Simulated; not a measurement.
# CdPt: the cost of one run

Method: DFT PBE, scalar-relativistic, plane waves, PAW.

## (1) The structure to begin with

It takes space group P4/mmm (No. 123, tetragonal). The conventional cell has a = 2.985 Å, b = 2.985 Å, c = 3.846 Å, α = 90.00°, β = 90.00°, γ = 90.00°. Cd (site symmetry 4/mmm) is surrounded by 8 Pt at 2.86 Å and 4 Cd at 2.99 Å. Pt (site symmetry 4/mmm) has 8 Cd at 2.86 Å and 4 Pt at 2.99 Å as nearest neighbours.

Coordinates:

```
Cd Pt
1.0
     2.98546    0.00000    0.00000
     0.00000    2.98546    0.00000
     0.00000    0.00000    3.84605
Cd Pt
1 1
Cartesian
  0.0000 0.0000 0.0000
  1.4927 1.4927 1.9230
```

The structure comes from the Materials Project (structure only).

## (2) Ground state at the listed geometry

input.yaml

```yaml
crystal:
  lattice:
    - [2.9854558338, 0.0, 0.0]
    - [0.0, 2.9854558338, 0.0]
    - [0.0, 0.0, 3.84605277]
  atoms:
    - { symbol: Cd, position: [0.0, 0.0, 0.0] }
    - { symbol: Pt, position: [0.5, 0.5, 0.5] }
basis:
  ecutwfc: 420
  fft_grid_basis: typed
kpoints:
  mp_grid: { grid: [12, 12, 10] }
hamiltonian:
  xc: pbe
  pseudopotentials: { kind: paw }
scf:
  occupations: { method: gaussian, width: 0.05 }
output:
  forces: true
  stress: true
  eigenvalues: true
  bader: true
  write_density: true
  volumetric_format: npy
  elf: true
```

Run with:

```
$ dft run input.yaml --threads 1 --pin off --max-ram 2560MiB --backend cpu --events-out ev --progress --plain --runs-dir out
```

What time and memory should one allow on 1 thread of Arm Neoverse N1, shared host?

About 26 s, with a peak of 0.38 GiB.
